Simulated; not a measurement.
# HfZr2: a trial structure relaxed, part 2 of 3

Aim: relax HfZr2 from this start, MoSi2 (C11b) type (I4/mmm, No. 139), and see where it ends.

DFT PBE, scalar-relativistic, plane waves, PAW. Earlier steps stand in the parts before.

## Step 3: Rough relaxation on the coarse mesh

input.yaml reads:

```yaml
crystal:
  lattice:
    - [-1.7231809657, 1.7231809657, 4.2271783066]
    - [1.7231809657, -1.7231809657, 4.2271783066]
    - [1.7231809657, 1.7231809657, -4.2271783066]
  atoms:
    - { symbol: Zr, position: [0.665, 0.665, 0.0] }
    - { symbol: Zr, position: [0.335, 0.335, 0.0] }
    - { symbol: Hf, position: [0.0, 0.0, 0.0] }
basis:
  ecutwfc: 420
kpoints:
  mp_grid: { grid: [8, 8, 8] }
hamiltonian:
  xc: pbe
scf:
  occupations: { method: gaussian, width: 0.1 }
  lower_state_search: "off"
output:
  forces: true
  stress: true
  eigenvalues: true
relax:
  adjacent_minimum: "off"
  f_tol: 0.04
  max_steps: 70
  cell: { stress_tol: 0.4 }
```

Command:

```sh
dft run input.yaml --threads 1 --pin off --max-ram 2560MiB --backend cpu --events-out ev --progress --plain --runs-dir out
```

The log of the run:

```text
Warning: RAYON_NUM_THREADS=1 ignored (pool sized by the plan → 1); use --threads N
basis.fft_grid_basis auto: the FFT boxes are laid along the combinations [[1, 0, 1], [0, 1, 1], [0, 0, 1]] of the cell's own vectors, 3.446, 3.446 and 4.879 Å long. The dense box has 24×24×36 points. Along the cell's own vectors, as sized, it would have 36×36×36, 2.25 times as many. Of the 16 symmetry operations that the crystal satisfies within crystal.symmetry.tolerance (time reversal apart; of a slab, those that keep its plane) the dense box along the cell's own vectors carries 16, and the one as laid loses 12 of those. basis.fft_grid_basis: typed keeps the cell's own vectors: state it where this run's energies or levels are differenced outside the engine with another run's, or held beside a run that keeps those vectors.
Engine: dft, aarch64-unknown-linux-gnu
Pseudopotentials: kind: paw
Pseudopotential: Zr, paw, valence charge 12, recommended cutoff 420 eV (normal), Zr.paw
Pseudopotential: Hf, paw, valence charge 26, recommended cutoff 420 eV (normal), Hf.paw
Functional definition: PBE
  parameter kappa = 0.804
  parameter beta = 0.06672455060314922
  exchange = pbe_x(kappa = kappa, mu = beta*pi^2/3)
  correlation = pbe_c(beta = beta)
Crystal: 3 atoms, lattice volume = 50.208 Å³
Basis set: ecut = 420 eV, 1015 PW (Γ), FFT grids on a1+a3, a2+a3, a3, exchange–correlation on 48×48×72 points (8 copies of the dense FFT grid, shifted against one another)
Bands: 30, of which v1, the nominal top of the filled ones, is band 25 counted from 1 (24 counted from 0)
Symmetry: 16 space group operations
Space group: I4/mmm (ITA 139), of the structure as read, at distance tolerance 3.7e-5 Å
k-points: 59 of 512
Non-local potential: Zr, projectors of the file, l = 0: 3, l = 1: 2, l = 2: 2, l = 3: 2
Non-local potential: Hf, projectors of the file, l = 0: 3, l = 1: 2, l = 2: 2, l = 3: 3
PAW form: soft (Blöchl's): semilocal exchange-correlation on the pseudo side does not see the compensation charge
PAW one-centre angular grid: Zr, 590 points (default); XC on 64 Gauss nodes
PAW one-centre angular grid: Hf, 590 points (default); XC on 64 Gauss nodes
Initial density: superposition of atomic densities (neutral atoms: chi_scale 0, normalization atom), corrected by the library's trained network
Initial wavefunctions: pseudopotential atomic-orbital guess
Functional: x = pbe(κ = 0.804, μ = 0.2195149727645171), c = pbe(β = 0.06672455060314922)
SCF iter   1: F=—  HF=-24086.672083 eV  |F-HF|=—  |Δ(HF+E_count)|=         —  Δρ=7.02e-3  dr2=2.26e-2  ethr=1.77e-3  ⟨swp⟩=4.1  Hψ=5794  notcnv=0
preconditioner: auto → Kerker (q_TF=auto, 2.726 Å⁻¹)  [metal: Δε(μ)=0.009 eV  Ē_g=17.206 eV  σ=0.100 eV  W_gap=0.05  n_scr=14 (ndim 8)  ℏωp=34.8 eV  f_vac=0.000  D(μ)=2.94/eV (n_scr^D=32)]
SCF iter   2: F=—  HF=-24086.671411 eV  |F-HF|=—  |Δ(HF+E_count)|=   6.72e-4  Δρ=3.74e-3  dr2=5.83e-3  ethr=4.51e-5  ⟨swp⟩=1.4  Hψ=2285  notcnv=0
SCF iter   3: F=—  HF=-24086.669881 eV  |F-HF|=—  |Δ(HF+E_count)|=   1.53e-3  Δρ=9.92e-4  dr2=4.99e-4  ethr=1.17e-5  ⟨swp⟩=2.6  Hψ=3294  notcnv=0
SCF iter   4: F=—  HF=-24086.669314 eV  |F-HF|=—  |Δ(HF+E_count)|=   5.66e-4  Δρ=4.42e-4  dr2=1.04e-4  ethr=9.98e-7  ⟨swp⟩=2.0  Hψ=3224  notcnv=0
SCF iter   5: F=—  HF=-24086.669297 eV  |F-HF|=—  |Δ(HF+E_count)|=   1.76e-5  Δρ=1.03e-4  dr2=3.34e-6  ethr=2.09e-7  ⟨swp⟩=2.0  Hψ=2499  notcnv=0
SCF iter   6: F=—  HF=-24086.669293 eV  |F-HF|=—  |Δ(HF+E_count)|=   3.86e-6  Δρ=1.87e-5  dr2=1.14e-7  ethr=6.69e-9  ⟨swp⟩=2.1  Hψ=2932  notcnv=0
SCF iter   7: F=-24086.669293 eV  HF=-24086.669293 eV  |F-HF|=4.06e-9  |Δ(HF+E_count)|=   1.27e-8  Δρ=3.52e-6  dr2=6.23e-9  ethr=2.00e-10  ⟨swp⟩=5.8  Hψ=6718  notcnv=0
SCF 1 converged in 7 iterations: F = -24086.669293 eV  dr2 = 6.23e-9
relax step   1: F+E_penalty+E_count = -24086.66929296 eV  Δ(F+E_penalty+E_count) = +0.000e0 eV  max|allowed force component| = 3.587e-1 eV/Å  Δτ_max = 0.0000 Å  P = +46.453 GPa  Ω = 50.208 Å³  (7 SCF iters, dr2 threshold 1.00e-7 eV, accepted)
Crystal: 3 atoms, lattice volume = 57.845 Å³
Basis set: ecut = 420 eV, 1083 PW (Γ), FFT grids on a1+a3, a2+a3, a3, exchange–correlation on 48×48×72 points (8 copies of the dense FFT grid, shifted against one another)
Initial density: handed on by an earlier stage of this run
Initial wavefunctions: those handed on with the density
iter 1 solved again at ethr=4.06e-5 eV; its pass at ethr=3.10e-3 eV (dr2=2.03e-2 eV) is discarded
SCF iter   1: F=—  HF=-24088.200220 eV  |F-HF|=—  |Δ(HF+E_count)|=         —  Δρ=6.76e-3  dr2=2.15e-2  ethr=4.06e-5  ⟨swp⟩=2.0  Hψ=10511  notcnv=0
preconditioner: auto → Kerker (q_TF=auto, 2.663 Å⁻¹)  [metal: Δε(μ)=0.006 eV  Ē_g=17.128 eV  σ=0.100 eV  W_gap=0.03  n_scr=14 (ndim 8)  ℏωp=32.4 eV  f_vac=0.000  D(μ)=3.19/eV (n_scr^D=32)]
SCF iter   2: F=—  HF=-24088.195190 eV  |F-HF|=—  |Δ(HF+E_count)|=   5.03e-3  Δρ=3.27e-3  dr2=5.32e-3  ethr=4.06e-5  ⟨swp⟩=2.0  Hψ=2945  notcnv=0
SCF iter   3: F=—  HF=-24088.194596 eV  |F-HF|=—  |Δ(HF+E_count)|=   5.94e-4  Δρ=1.13e-3  dr2=8.09e-4  ethr=1.06e-5  ⟨swp⟩=2.0  Hψ=3245  notcnv=0
SCF iter   4: F=—  HF=-24088.194277 eV  |F-HF|=—  |Δ(HF+E_count)|=   3.19e-4  Δρ=5.73e-4  dr2=1.89e-4  ethr=1.62e-6  ⟨swp⟩=2.0  Hψ=3242  notcnv=0
SCF iter   5: F=—  HF=-24088.194259 eV  |F-HF|=—  |Δ(HF+E_count)|=   1.71e-5  Δρ=1.48e-4  dr2=1.36e-5  ethr=3.77e-7  ⟨swp⟩=2.0  Hψ=3107  notcnv=0
SCF iter   6: F=—  HF=-24088.194256 eV  |F-HF|=—  |Δ(HF+E_count)|=   3.19e-6  Δρ=3.14e-5  dr2=4.54e-7  ethr=2.72e-8  ⟨swp⟩=2.0  Hψ=3245  notcnv=0
SCF iter   7: F=-24088.194256 eV  HF=-24088.194256 eV  |F-HF|=1.15e-8  |Δ(HF+E_count)|=   1.12e-7  Δρ=7.61e-6  dr2=3.00e-8  ethr=6.00e-10  ⟨swp⟩=6.8  Hψ=9114  notcnv=0
SCF 2 converged in 7 iterations: F = -24088.194256 eV  dr2 = 3.00e-8
relax step   2: F+E_penalty+E_count = -24088.19425616 eV  Δ(F+E_penalty+E_count) = -1.525e0 eV  max|allowed force component| = 4.718e-2 eV/Å  Δτ_max = 0.0113 Å  P = +19.736 GPa  Ω = 57.845 Å³  energy of the carried Pulay correction = -2.529e-3 eV  (7 SCF iters, dr2 threshold 3.00e-7 eV, accepted)
Crystal: 3 atoms, lattice volume = 65.151 Å³
Basis set: ecut = 420 eV, 1267 PW (Γ), FFT grids on a1+a3, a2+a3, a3, exchange–correlation on 48×48×72 points (8 copies of the dense FFT grid, shifted against one another)
iter 1 solved again at ethr=1.00e-5 eV; its pass at ethr=3.10e-3 eV (dr2=5.01e-3 eV) is discarded
SCF iter   1: F=—  HF=-24088.715856 eV  |F-HF|=—  |Δ(HF+E_count)|=         —  Δρ=3.84e-3  dr2=5.78e-3  ethr=1.00e-5  ⟨swp⟩=2.0  Hψ=10838  notcnv=0
preconditioner: auto → Kerker (q_TF=auto, 2.611 Å⁻¹)  [metal: Δε(μ)=0.016 eV  Ē_g=17.050 eV  σ=0.100 eV  W_gap=0.09  n_scr=14 (ndim 8)  ℏωp=30.5 eV  f_vac=0.000  D(μ)=4.73/eV (n_scr^D=52)]
SCF iter   2: F=—  HF=-24088.714727 eV  |F-HF|=—  |Δ(HF+E_count)|=   1.13e-3  Δρ=1.90e-3  dr2=1.35e-3  ethr=1.00e-5  ⟨swp⟩=2.0  Hψ=3061  notcnv=0
SCF iter   3: F=—  HF=-24088.714675 eV  |F-HF|=—  |Δ(HF+E_count)|=   5.21e-5  Δρ=6.30e-4  dr2=2.86e-4  ethr=2.69e-6  ⟨swp⟩=2.0  Hψ=3237  notcnv=0
SCF iter   4: F=—  HF=-24088.714582 eV  |F-HF|=—  |Δ(HF+E_count)|=   9.27e-5  Δρ=3.05e-4  dr2=6.41e-5  ethr=5.72e-7  ⟨swp⟩=2.0  Hψ=3245  notcnv=0
SCF iter   5: F=—  HF=-24088.714599 eV  |F-HF|=—  |Δ(HF+E_count)|=   1.75e-5  Δρ=4.57e-5  dr2=1.97e-6  ethr=1.28e-7  ⟨swp⟩=2.5  Hψ=2813  notcnv=0
SCF iter   6: F=—  HF=-24088.714599 eV  |F-HF|=—  |Δ(HF+E_count)|=   1.69e-7  Δρ=2.69e-5  dr2=4.20e-7  ethr=6.00e-10  ⟨swp⟩=6.9  Hψ=8820  notcnv=0
SCF iter   7: F=-24088.714599 eV  HF=-24088.714599 eV  |F-HF|=1.66e-8  |Δ(HF+E_count)|=   1.80e-7  Δρ=4.85e-6  dr2=1.36e-8  ethr=6.00e-10  ⟨swp⟩=4.0  Hψ=6453  notcnv=0
SCF 3 converged in 7 iterations: F = -24088.714599 eV  dr2 = 1.36e-8
relax step   3: F+E_penalty+E_count = -24088.71459942 eV  Δ(F+E_penalty+E_count) = -5.203e-1 eV  max|allowed force component| = 5.062e-3 eV/Å  Δτ_max = 0.0005 Å  P = +4.428 GPa  Ω = 65.151 Å³  energy of the carried Pulay correction = -4.637e-3 eV  (7 SCF iters, dr2 threshold 3.00e-7 eV, accepted)
Crystal: 3 atoms, lattice volume = 67.646 Å³
Basis set: ecut = 420 eV, 1307 PW (Γ), FFT grids on a1+a3, a2+a3, a3, exchange–correlation on 48×48×72 points (8 copies of the dense FFT grid, shifted against one another)
iter 1 solved again at ethr=2.46e-6 eV; its pass at ethr=3.10e-3 eV (dr2=1.23e-3 eV) is discarded
SCF iter   1: F=—  HF=-24088.759006 eV  |F-HF|=—  |Δ(HF+E_count)|=         —  Δρ=1.55e-3  dr2=1.19e-3  ethr=2.46e-6  ⟨swp⟩=2.0  Hψ=10524  notcnv=0
preconditioner: auto → Kerker (q_TF=auto, 2.594 Å⁻¹)  [metal: Δε(μ)=0.023 eV  Ē_g=14.670 eV  σ=0.100 eV  W_gap=0.13  n_scr=14 (ndim 8)  ℏωp=27.8 eV  f_vac=0.000  D(μ)=5.03/eV (n_scr^D=52)]
SCF iter   2: F=—  HF=-24088.758871 eV  |F-HF|=—  |Δ(HF+E_count)|=   1.35e-4  Δρ=9.17e-4  dr2=4.03e-4  ethr=2.38e-6  ⟨swp⟩=1.0  Hψ=1770  notcnv=0
SCF iter   3: F=—  HF=-24088.758826 eV  |F-HF|=—  |Δ(HF+E_count)|=   4.48e-5  Δρ=1.75e-4  dr2=2.43e-5  ethr=8.05e-7  ⟨swp⟩=2.0  Hψ=3191  notcnv=0
SCF iter   4: F=—  HF=-24088.758861 eV  |F-HF|=—  |Δ(HF+E_count)|=   3.46e-5  Δρ=3.38e-5  dr2=1.27e-6  ethr=4.87e-8  ⟨swp⟩=2.1  Hψ=2283  notcnv=0
SCF iter   5: F=—  HF=-24088.758861 eV  |F-HF|=—  |Δ(HF+E_count)|=   3.95e-7  Δρ=2.39e-5  dr2=4.26e-7  ethr=6.00e-10  ⟨swp⟩=6.1  Hψ=8458  notcnv=0
SCF iter   6: F=-24088.758861 eV  HF=-24088.758861 eV  |F-HF|=1.88e-7  |Δ(HF+E_count)|=   4.17e-8  Δρ=1.00e-5  dr2=9.11e-8  ethr=6.00e-10  ⟨swp⟩=5.3  Hψ=7142  notcnv=0
SCF 4 converged in 6 iterations: F = -24088.758861 eV  dr2 = 9.11e-8
relax step   4: F+E_penalty+E_count = -24088.75886070 eV  Δ(F+E_penalty+E_count) = -4.426e-2 eV  max|allowed force component| = 1.511e-4 eV/Å  Δτ_max = 0.0002 Å  P = +0.677 GPa  Ω = 67.646 Å³  energy of the carried Pulay correction = -5.298e-3 eV  (6 SCF iters, dr2 threshold 3.00e-7 eV, accepted)
Crystal: 3 atoms, lattice volume = 68.456 Å³
Basis set: ecut = 420 eV, 1317 PW (Γ), FFT grids on a1+a3, a2+a3, a3, exchange–correlation on 48×48×72 points (8 copies of the dense FFT grid, shifted against one another)
iter 1 solved again at ethr=2.49e-6 eV; its pass at ethr=3.10e-3 eV (dr2=1.24e-3 eV) is discarded
SCF iter   1: F=—  HF=-24088.764912 eV  |F-HF|=—  |Δ(HF+E_count)|=         —  Δρ=1.27e-3  dr2=1.21e-3  ethr=2.49e-6  ⟨swp⟩=2.0  Hψ=10501  notcnv=0
preconditioner: auto → Kerker (q_TF=auto, 2.589 Å⁻¹)  [metal: Δε(μ)=0.018 eV  Ē_g=14.660 eV  σ=0.100 eV  W_gap=0.10  n_scr=22 (ndim 8)  ℏωp=27.7 eV  f_vac=0.000  D(μ)=4.87/eV (n_scr^D=52)]
SCF iter   2: F=—  HF=-24088.764788 eV  |F-HF|=—  |Δ(HF+E_count)|=   1.25e-4  Δρ=7.84e-4  dr2=4.31e-4  ethr=2.41e-6  ⟨swp⟩=1.1  Hψ=1773  notcnv=0
SCF iter   3: F=—  HF=-24088.764739 eV  |F-HF|=—  |Δ(HF+E_count)|=   4.87e-5  Δρ=1.79e-4  dr2=3.06e-5  ethr=8.61e-7  ⟨swp⟩=2.0  Hψ=2550  notcnv=0
SCF iter   4: F=—  HF=-24088.764760 eV  |F-HF|=—  |Δ(HF+E_count)|=   2.08e-5  Δρ=7.99e-5  dr2=6.09e-6  ethr=6.12e-8  ⟨swp⟩=2.4  Hψ=3263  notcnv=0
SCF iter   5: F=—  HF=-24088.764759 eV  |F-HF|=—  |Δ(HF+E_count)|=   6.07e-7  Δρ=2.53e-5  dr2=4.78e-7  ethr=1.22e-8  ⟨swp⟩=2.1  Hψ=2246  notcnv=0
SCF iter   6: F=-24088.764759 eV  HF=-24088.764759 eV  |F-HF|=8.37e-8  |Δ(HF+E_count)|=   6.85e-8  Δρ=8.06e-6  dr2=1.05e-7  ethr=6.00e-10  ⟨swp⟩=4.4  Hψ=6837  notcnv=0
SCF 5 converged in 6 iterations: F = -24088.764759 eV  dr2 = 1.05e-7
relax step   5: F+E_penalty+E_count = -24088.76475890 eV  Δ(F+E_penalty+E_count) = -5.898e-3 eV  max|allowed force component| = 1.103e-2 eV/Å  Δτ_max = 0.0038 Å  P = -0.489 GPa  Ω = 68.456 Å³  energy of the carried Pulay correction = -5.507e-3 eV  (6 SCF iters, dr2 threshold 3.00e-7 eV, accepted)
Crystal: 3 atoms, lattice volume = 68.070 Å³
iter 1 solved again at ethr=1.42e-7 eV; its pass at ethr=3.10e-3 eV (dr2=7.12e-5 eV) is discarded
SCF iter   1: F=—  HF=-24088.765416 eV  |F-HF|=—  |Δ(HF+E_count)|=         —  Δρ=2.08e-4  dr2=6.77e-5  ethr=1.42e-7  ⟨swp⟩=3.0  Hψ=10042  notcnv=0
preconditioner: auto → Kerker (q_TF=auto, 2.592 Å⁻¹)  [metal: Δε(μ)=0.013 eV  Ē_g=14.661 eV  σ=0.100 eV  W_gap=0.07  n_scr=22 (ndim 8)  ℏωp=27.7 eV  f_vac=0.000  D(μ)=4.87/eV (n_scr^D=52)]
SCF iter   2: F=—  HF=-24088.765447 eV  |F-HF|=—  |Δ(HF+E_count)|=   3.13e-5  Δρ=1.02e-4  dr2=1.02e-5  ethr=1.35e-7  ⟨swp⟩=2.0  Hψ=1968  notcnv=0
SCF iter   3: F=—  HF=-24088.765446 eV  |F-HF|=—  |Δ(HF+E_count)|=   1.14e-6  Δρ=3.64e-5  dr2=1.65e-6  ethr=2.05e-8  ⟨swp⟩=2.0  Hψ=3210  notcnv=0
SCF iter   4: F=—  HF=-24088.765445 eV  |F-HF|=—  |Δ(HF+E_count)|=   8.12e-7  Δρ=1.80e-5  dr2=3.21e-7  ethr=6.00e-10  ⟨swp⟩=6.3  Hψ=8515  notcnv=0
SCF iter   5: F=-24088.765445 eV  HF=-24088.765445 eV  |F-HF|=2.06e-8  |Δ(HF+E_count)|=   3.48e-8  Δρ=3.83e-6  dr2=1.15e-8  ethr=6.00e-10  ⟨swp⟩=4.3  Hψ=6632  notcnv=0
SCF 6 converged in 5 iterations: F = -24088.765445 eV  dr2 = 1.15e-8
relax step   6: F+E_penalty+E_count = -24088.76544495 eV  Δ(F+E_penalty+E_count) = -6.861e-4 eV  max|allowed force component| = 2.737e-3 eV/Å  Δτ_max = 0.0009 Å  P = +0.059 GPa  Ω = 68.070 Å³  energy of the carried Pulay correction = -5.408e-3 eV  (5 SCF iters, dr2 threshold 3.00e-7 eV, accepted)
Basis set: ecut = 420 eV, 1317 PW (Γ), FFT grids on a1+a3, a2+a3, a3, exchange–correlation on 54×54×80 points (8 copies of the dense FFT grid, shifted against one another)
Initial wavefunctions: pseudopotential atomic-orbital guess (no wavefunctions were taken with the density)
iter 1 solved again at ethr=3.31e-8 eV; its pass at ethr=3.10e-3 eV (dr2=1.65e-5 eV) is discarded
SCF iter   1: F=—  HF=-24088.776400 eV  |F-HF|=—  |Δ(HF+E_count)|=         —  Δρ=4.19e-4  dr2=1.43e-5  ethr=3.31e-8  ⟨swp⟩=3.0  Hψ=10960  notcnv=0
preconditioner: auto → Kerker (q_TF=auto, 2.592 Å⁻¹)  [metal: Δε(μ)=0.014 eV  Ē_g=14.661 eV  σ=0.100 eV  W_gap=0.08  n_scr=22 (ndim 8)  ℏωp=27.7 eV  f_vac=0.000  D(μ)=4.87/eV (n_scr^D=52)]
SCF iter   2: F=—  HF=-24088.776261 eV  |F-HF|=—  |Δ(HF+E_count)|=   1.40e-4  Δρ=4.31e-4  dr2=1.07e-4  ethr=2.86e-8  ⟨swp⟩=3.0  Hψ=4006  notcnv=0
SCF iter   3: F=—  HF=-24088.776238 eV  |F-HF|=—  |Δ(HF+E_count)|=   2.27e-5  Δρ=2.04e-4  dr2=1.12e-5  ethr=2.86e-8  ⟨swp⟩=2.4  Hψ=3315  notcnv=0
SCF iter   4: F=—  HF=-24088.776225 eV  |F-HF|=—  |Δ(HF+E_count)|=   1.32e-5  Δρ=4.88e-5  dr2=7.99e-7  ethr=2.25e-8  ⟨swp⟩=2.0  Hψ=2866  notcnv=0
SCF iter   5: F=—  HF=-24088.776224 eV  |F-HF|=—  |Δ(HF+E_count)|=   1.01e-6  Δρ=8.46e-6  dr2=4.72e-8  ethr=1.60e-9  ⟨swp⟩=2.0  Hψ=3241  notcnv=0
SCF iter   6: F=—  HF=-24088.776224 eV  |F-HF|=—  |Δ(HF+E_count)|=   1.50e-8  Δρ=1.97e-6  dr2=2.96e-9  ethr=9.44e-11  ⟨swp⟩=2.0  Hψ=3239  notcnv=0
SCF iter   7: F=-24088.776224 eV  HF=-24088.776224 eV  |F-HF|=6.91e-11  |Δ(HF+E_count)|=  3.27e-11  Δρ=3.34e-7  dr2=7.26e-11  ethr=3.84e-12  ⟨swp⟩=3.8  Hψ=5339  notcnv=0
SCF 7 converged in 7 iterations: F = -24088.776224 eV  dr2 = 7.26e-11
relax step   7: F+E_penalty+E_count = -24088.77622367 eV  Δ(F+E_penalty+E_count) = -1.078e-2 eV  max|allowed force component| = 2.850e-3 eV/Å  Δτ_max = 0.0000 Å  P = +0.297 GPa  Ω = 68.070 Å³  stress off target by 3.78e-1 GPa  SCF on the basis re-selected at this cell (its energy is not comparable with the rows above)  (7 SCF iters)
basis re-selected at this cell: Δ(F+E_penalty+E_count) = -1.078e-2 eV, ΔP = +0.237 GPa vs the last step (what re-selecting the basis moved, of the pressure what is left beyond the Pulay correction that the steps carried, after the strain that the cell walked since its last selection, with what the two solves' SCF thresholds leave and, on support functions, any second-order correction that the steps lacked; it is no measure of the basis error at this ecutwfc). The dense FFT grid was sized anew with the basis: this SCF ran on 27×27×40 points, the steps before it on 24×24×36, so part of this shift can come from that change (see relax.cell in the input reference). This SCF's stress stands 3.78e-1 GPa from its target on what of the cell is left free (relax.cell.stress_tol is 4.00e-1 GPa) and its largest allowed force component is 2.85e-3 eV/Å (relax.f_tol is 4.00e-2 eV/Å): within both
SCF converged after 7 iterations
Free energy (F): -24088.776224 eV
Harris-Foulkes:  -24088.776224 eV  (|F-HF|=6.91e-11)
Internal energy: -24088.751869 eV  (E = F + TS)
E sigma→0 (E₀):  -24088.764046 eV
Entropy (-TS):   -0.024355 eV (-8.118 meV/atom)
Fermi energy:    15.905580 eV
--- Per-component energies (eV) ---
  E_band       = -203.051502
  E_kinetic    = 1091.631579
  E_local      = -7254.227253  (includes V_loc(G=0)·N_el)
  E_nonlocal   = -1082.737976
  E_hartree    = 3214.923885
  E_xc         = -623.464464
  E_vxc        = -648.153480  (∫ρ·V_xc dr)
  E_paw        = -12836.242482  (= ΣΔE_a)
  E_vpaw       = 1260.587430  (= ΣTr[D̂ρ^β])
  E_aug_tail   = 0.000049  (compensation charges beyond the density's cutoff)
  E_ewald      = -6598.635205
  E_smearing   = -0.024355  (= −TS)
  E_closure    = 0.000000  (closes the sum)
  Σ components = -24088.776224   (vs F -24088.776224, Δ=0.00e0)
--- Forces (eV/Å), atoms counted from 1 ---
  atom   1  Zr     0.00000000    -0.00000000    -0.00285028
  atom   2  Zr     0.00000000     0.00000000     0.00285028
  atom   3  Hf     0.00000000     0.00000000     0.00000000
  max |Σ_I F_I| component: 4.34e-19 eV/Å
--- Stress (GPa, compression-positive) ---
        0.255772      -0.000000       0.000000
       -0.000000       0.255772       0.000000
        0.000000      -0.000000       0.378093
  P = ⅓ Tr σ = 0.2965 GPa (2.965 kbar)
--- Band table (eV; the first three rows and the last of 59) ---
  k-point 0: bands = ["-45.7490", "-32.4881", "-32.3288", "-14.4551", "-14.4083", "-14.4083", "-10.7810", "-10.6156", "-10.6156", "-10.2407", "-10.2342", "-10.2342", "4.2617", "4.2657", "4.2663", "4.2708", "4.2708", "4.2749", "4.2749", "9.8676", "14.4384", "14.4490", "14.7093", "14.8797", "16.0501", "17.4070", "17.4070", "17.6171", "17.6171", "17.9996"]
  k-point 1: bands = ["-45.7485", "-32.4768", "-32.3369", "-14.4554", "-14.4195", "-14.4162", "-10.7790", "-10.6419", "-10.5868", "-10.3050", "-10.2363", "-10.2258", "4.2635", "4.2664", "4.2666", "4.2705", "4.2709", "4.2739", "4.2742", "10.3431", "14.5009", "14.5406", "14.7613", "14.8409", "16.0713", "16.5677", "16.6402", "17.6715", "17.8116", "17.9106"]
  k-point 2: bands = ["-45.7472", "-32.4492", "-32.3565", "-14.4501", "-14.4468", "-14.4404", "-10.8024", "-10.7049", "-10.5208", "-10.4355", "-10.2408", "-10.1966", "4.2667", "4.2675", "4.2681", "4.2683", "4.2695", "4.2740", "4.2741", "11.4984", "14.4975", "14.6522", "14.7074", "14.8591", "15.8933", "15.9120", "16.1078", "17.2273", "17.8122", "18.7755"]
  k-point 58: bands = ["-45.7490", "-32.4643", "-32.3541", "-14.4340", "-14.4120", "-14.4120", "-10.6209", "-10.6209", "-10.5529", "-10.5066", "-10.2201", "-10.2201", "4.2625", "4.2658", "4.2678", "4.2698", "4.2698", "4.2758", "4.2758", "11.6762", "12.4338", "13.0789", "13.4251", "16.6496", "16.6496", "16.8063", "16.8063", "17.1674", "17.3108", "17.9599"]
--- Relaxed structure (6 steps of the walk, 6 accepted, 1 SCFs on fresh bases) ---
  F+E_penalty+E_count = -24088.77622367 eV   max|allowed force component| = 2.850e-3 eV/Å   (the final SCF, on the basis selected at the relaxed cell)
  cell:  # Å, volume = 68.0703 Å³
    - [-1.8850363291171854, 1.8850363291171854, 4.789150242600116]
    - [1.8850363291171854, -1.8850363291171854, 4.789150242600116]
    - [1.8850363291171854, 1.8850363291171854, -4.789150242600116]
  atoms:
    - { symbol: Zr, position: [0.6666028276422373, 0.6666028276422373, -4.1294420406575796e-34] }
    - { symbol: Zr, position: [0.33339717235776267, 0.33339717235776267, -5.335497516607154e-34] }
    - { symbol: Hf, position: [-2.7571993677251915e-19, -2.757199367725183e-19, 9.245432499605587e-34] }
```

It took 41 s on 1 thread of Arm Neoverse V2, shared host; peak memory 0.41 GiB.

Relaxation path:

```csv
step,E - E(step 1) (eV/cell),largest force component (eV/Å),pressure (GPa),volume (Å³)
1,0.0000,0.3587,46.45,50.21
2,-1.5250,0.0472,19.74,57.85
3,-2.0453,0.0051,4.43,65.15
4,-2.0896,0.0002,0.68,67.65
5,-2.0955,0.0110,-0.49,68.46
6,-2.0962,0.0027,0.06,68.07
7,-2.1069,0.0029,0.30,68.07
```

Step 1 is the start. Step 7 repeats the geometry before it on a plane-wave basis chosen anew for that cell, so its energy need not be comparable with the rows above.

Lengths and angles in the start's conventional setting:

|  | before | after | change |
| --- | --- | --- | --- |
| a (Å) | 3.446 | 3.770 | +9.4 % |
| b (Å) | 3.446 | 3.770 | +9.4 % |
| c (Å) | 8.454 | 9.578 | +13.3 % |
| volume (Å³/atom) | 16.74 | 22.69 | +35.6 % |
| shortest distance (Å) | 2.790 | 3.107 | +11.4 % |
| space group (0.01 Å) | I4/mmm | I4/mmm | same |

The run keeps the 16 symmetry operations of the start, so it could not have lowered the symmetry.

(Continued in part 3 of 3.)
